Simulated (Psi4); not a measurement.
# Si2NH6Cl (SMILES N[SiH]([SiH3])Cl) at wB97M-V/6-31G(d) (spherical functions)

Aim: the vertical singlet–triplet gap of Si2NH6Cl at wB97M-V/6-31G* (spherical functions), from 2 runs. Input form: a QCSchema input.

The calculation is run with Psi4 1.11.

1 further run of the same task is left out (set aside as unsound or not needed). Runs told in other sessions of the task aren't counted.

**1. The molecule**

The species is Si2NH6Cl (10 atoms), meant as a singlet with charge 0. As SMILES, `N[SiH]([SiH3])Cl`. The coordinates come from a PBE0-D4/def2-TZVP relaxation. This is one conformer, not always the lowest.

Bond lengths: N1–Si2 1.706 Å, Si2–Si3 2.336 Å, Si2–Cl4 2.083 Å, N1–H5 1.008 Å, N1–H6 1.008 Å, Si2–H7 1.482 Å, Si3–H8 1.486 Å, Si3–H9 1.489 Å, Si3–H10 1.488 Å. Some angles: N1–Si2–Si3 109.4°, N1–Si2–Cl4 114.5°, Si3–Si2–Cl4 106.1°, N1–Si2–H7 107.1°, Si3–Si2–H7 114.7°, Cl4–Si2–H7 105.1°, Si2–N1–H5 120.5°, Si2–N1–H6 120.3°, Si2–Si3–H8 110.2°, Si2–Si3–H9 108.8°.

**2. A single-point energy at wB97M-V/6-31G(d) (spherical functions)**

input.json reads:

```json
{
 "schema_name": "qcschema_input",
 "schema_version": 1,
 "molecule": {
  "schema_name": "qcschema_molecule",
  "schema_version": 2,
  "symbols": ["N", "Si", "Si", "Cl", "H", "H", "H", "H", "H", "H"],
  "geometry": [-0.94561895, 3.09990673, -0.90064347, -0.16761871, 0.04610932, -1.5773544, 1.28123431, -1.94792969, 2.08550175, -3.15508674, -2.14635093, -2.90715467, -2.01595983, 3.50978833, 0.6196412, -1.2426839, 4.35071646, -2.30641074, 1.6801555, 0.11338357, -3.68156444, 1.64821913, -4.69143408, 1.61590481, -0.63513695, -1.61344817, 4.11865809, 3.70934341, -0.81749552, 2.93928001],
  "molecular_charge": 0,
  "molecular_multiplicity": 1,
  "fix_symmetry": "c1",
  "fix_com": true,
  "fix_orientation": true
 },
 "driver": "energy",
 "model": {
  "method": "wb97m-v",
  "basis": "6-31G*"
 },
 "keywords": {
  "reference": "rks",
  "puream": true,
  "e_convergence": 1e-09,
  "d_convergence": 1e-08,
  "scf_type": "pk",
  "dft_radial_points": 99,
  "dft_spherical_points": 590
 }
}
```

Command:

```console
$ psi4 --qcschema input.json -n 1 --memory 2200MB
```

stdout:

```text
[...]
  Running in c1 symmetry.
[...]
  Nuclear repulsion =  274.285791812943842
[...]
  Multiplicity = 1
[...]
  Nalpha       = 29
  Nbeta        = 29
[...]
    Number of basis functions: 80
[...]
   @RKS iter   1: -1097.31203997516172   -4.54007e-01   6.90233e-03 DIIS/ADIIS
[...]
   @RKS iter  11: -1097.45640595653299   -1.43245e-11   8.61151e-09 DIIS
[...]
    Orbital Energies [Eh]
    ---------------------
    Doubly Occupied:
       1A   -101.841190     2A    -66.441366     3A    -66.392770
       4A    -14.513391     5A     -9.622660     6A     -7.325224
       7A     -7.320117     8A     -7.319914     9A     -5.477539
      10A     -5.439341    11A     -3.792539    12A     -3.790346
      13A     -3.789706    14A     -3.752172    15A     -3.752064
      16A     -3.752012    17A     -0.990823    18A     -0.930540
      19A     -0.681674    20A     -0.627996    21A     -0.610056
      22A     -0.519377    23A     -0.481883    24A     -0.450340
      25A     -0.445838    26A     -0.437223    27A     -0.410380
      28A     -0.377563    29A     -0.364693
[...]
  @RKS Final Energy: -1097.45640595653299
   => Energetics <=
    Nuclear Repulsion Energy =            274.2857918129438417
    One-Electron Energy =               -2062.6631545258005644
    Two-Electron Energy =                 750.7566997528954289
    DFT Exchange-Correlation Energy =     -60.0719487550761784
    Empirical Dispersion Energy =           0.0000000000000000
    VV10 Nonlocal Energy =                  0.2362057585043399
    Total Energy =                      -1097.4564059565329899
[...]
 Multipole Moments:
 ------------------------------------------------------------------------------------
     Multipole            Electronic (a.u.)      Nuclear  (a.u.)        Total (a.u.)
 ------------------------------------------------------------------------------------
 L = 1.  Multiply by 2.5417464519 to convert [e a0] to [Debye]
 Dipole X            :         41.6944137          -41.5212515            0.1731622
 Dipole Y            :         41.4223841          -40.5625933            0.8597908
 Dipole Z            :         45.5941078          -45.3065619            0.2875460
 Magnitude           :                                                    0.9229887
[...]
```

The result, in JSON:

```text
{
 "driver": "energy",
 "model": {
  "method": "wb97m-v",
  "basis": "6-31G*"
 },
 "success": true,
 "return_result": -1097.456405956533,
 "properties": {
  "calcinfo_nbasis": 80,
  "calcinfo_nmo": 80,
  "calcinfo_nalpha": 29,
  "calcinfo_nbeta": 29,
  "calcinfo_natom": 10,
  "nuclear_repulsion_energy": 274.28579181294384,
  "return_energy": -1097.456405956533,
  "scf_one_electron_energy": -2062.6631545258006,
  "scf_two_electron_energy": 750.7566997528954,
  "scf_vv10_energy": 0.2362057585043399,
  "scf_xc_energy": -60.07194875507618,
  "scf_dipole_moment": [0.17316224401142222, 0.8597907973620664, 0.2875459871245951],
  "scf_total_energy": -1097.456405956533,
  "scf_iterations": 11
 }
}
```

Run time: 3 min. Hardware: 1 thread of Intel Xeon Platinum 8488C (Sapphire Rapids), shared host; peak memory 1.6 GiB.

**3. The triplet**

job.json reads:

```json
{
  "schema_name": "qcschema_input",
  "schema_version": 1,
  "molecule": {
    "schema_name": "qcschema_molecule",
    "schema_version": 2,
    "symbols": ["N", "Si", "Si", "Cl", "H", "H", "H", "H", "H", "H"],
    "geometry": [-0.94561895, 3.09990673, -0.90064347, -0.16761871, 0.04610932, -1.5773544, 1.28123431, -1.94792969, 2.08550175, -3.15508674, -2.14635093, -2.90715467, -2.01595983, 3.50978833, 0.6196412, -1.2426839, 4.35071646, -2.30641074, 1.6801555, 0.11338357, -3.68156444, 1.64821913, -4.69143408, 1.61590481, -0.63513695, -1.61344817, 4.11865809, 3.70934341, -0.81749552, 2.93928001],
    "molecular_charge": 0,
    "molecular_multiplicity": 3,
    "fix_symmetry": "c1",
    "fix_com": true,
    "fix_orientation": true
  },
  "driver": "energy",
  "model": {
    "method": "wb97m-v",
    "basis": "6-31G*"
  },
  "keywords": {
    "reference": "uks",
    "puream": true,
    "e_convergence": 1e-09,
    "d_convergence": 1e-08,
    "scf_type": "pk",
    "dft_radial_points": 99,
    "dft_spherical_points": 590,
    "maxiter": 100
  }
}
```

Command:

```console
$ psi4 --qcschema job.json -n 1 --memory 2200MB
```

stdout:

```text
[...]
  Running in c1 symmetry.
[...]
  Nuclear repulsion =  274.285791812943842
[...]
  Multiplicity = 3
[...]
  Nalpha       = 30
  Nbeta        = 28
[...]
    Number of basis functions: 80
[...]
   @UKS iter   1: -1097.03331577314452   -1.75283e-01   7.49106e-03 ADIIS/DIIS
[...]
   @UKS iter  32: -1097.21368252431466   -2.18279e-11   6.35136e-09 DIIS
[...]
   @S^2 Observed:                2.004134830E+00
[...]
    Orbital Energies [Eh]
    ---------------------
    Alpha Occupied:
       1A   -101.872609     2A    -66.466236     3A    -66.429071
       4A    -14.530416     5A     -9.652615     6A     -7.356578
       7A     -7.351021     8A     -7.349056     9A     -5.499467
      10A     -5.469960    11A     -3.816161    12A     -3.813627
      13A     -3.810591    14A     -3.788230    15A     -3.781474
      16A     -3.780636    17A     -1.008313    18A     -0.956032
      19A     -0.707352    20A     -0.642737    21A     -0.624973
      22A     -0.541162    23A     -0.501826    24A     -0.472146
      25A     -0.459588    26A     -0.457757    27A     -0.432231
      28A     -0.405989    29A     -0.396708    30A     -0.126638
    Alpha Virtual:
[...]
  @UKS Final Energy: -1097.21368252431466
   => Energetics <=
    Nuclear Repulsion Energy =            274.2857918129438417
    One-Electron Energy =               -2061.2721172789288175
    Two-Electron Energy =                 749.5566018110995401
    DFT Exchange-Correlation Energy =     -60.0192731570951494
    Empirical Dispersion Energy =           0.0000000000000000
    VV10 Nonlocal Energy =                  0.2353142876659803
    Total Energy =                      -1097.2136825243146632
  UHF NO Occupations:
  HONO-2 :   28  A 1.9992017
  HONO-1 :   29  A 1.0000000
[...]
 Multipole Moments:
 ------------------------------------------------------------------------------------
     Multipole            Electronic (a.u.)      Nuclear  (a.u.)        Total (a.u.)
 ------------------------------------------------------------------------------------
 L = 1.  Multiply by 2.5417464519 to convert [e a0] to [Debye]
 Dipole X            :         41.4436915          -41.5212515           -0.0775599
 Dipole Y            :         41.3475779          -40.5625933            0.7849847
 Dipole Z            :         45.5134076          -45.3065619            0.2068458
 Magnitude           :                                                    0.8154763
[...]
```

The result, in JSON:

```text
{
 "driver": "energy",
 "model": {
  "method": "wb97m-v",
  "basis": "6-31G*"
 },
 "success": true,
 "return_result": -1097.2136825243147,
 "properties": {
  "calcinfo_nbasis": 80,
  "calcinfo_nmo": 80,
  "calcinfo_nalpha": 30,
  "calcinfo_nbeta": 28,
  "calcinfo_natom": 10,
  "nuclear_repulsion_energy": 274.28579181294384,
  "return_energy": -1097.2136825243147,
  "scf_one_electron_energy": -2061.272117278929,
  "scf_two_electron_energy": 749.5566018110995,
  "scf_vv10_energy": 0.23531428766598025,
  "scf_xc_energy": -60.01927315709515,
  "scf_dipole_moment": [-0.07755994185274773, 0.7849846510302996, 0.2068457909252288],
  "scf_total_energy": -1097.2136825243147,
  "scf_iterations": 32
 }
}
```

It took 9.2 min on 1 thread of Intel Xeon Platinum 8488C (Sapphire Rapids), shared host; peak memory 1.6 GiB.

**4. Results**

At wB97M-V/6-31G* (spherical functions):

| quantity | value |
| --- | --- |
| singlet: total energy | -1097.45641 Eh |
| singlet: dipole moment | 2.35 D |
| singlet: HOMO energy | -9.92 eV |
| singlet: LUMO energy | 1.95 eV |
| singlet: HOMO–LUMO gap | 11.87 eV |
| triplet: total energy | -1097.21368 Eh |
| triplet: dipole moment | 2.07 D |
| triplet: HOMO energy (highest over α and β) | -3.45 eV |
| triplet: ⟨S²⟩ | 2.004 |
| vertical energy of the triplet above the singlet | 6.605 eV |

What this shows: At this shape the triplet lies 6.60 eV (637 kJ/mol) above the singlet.
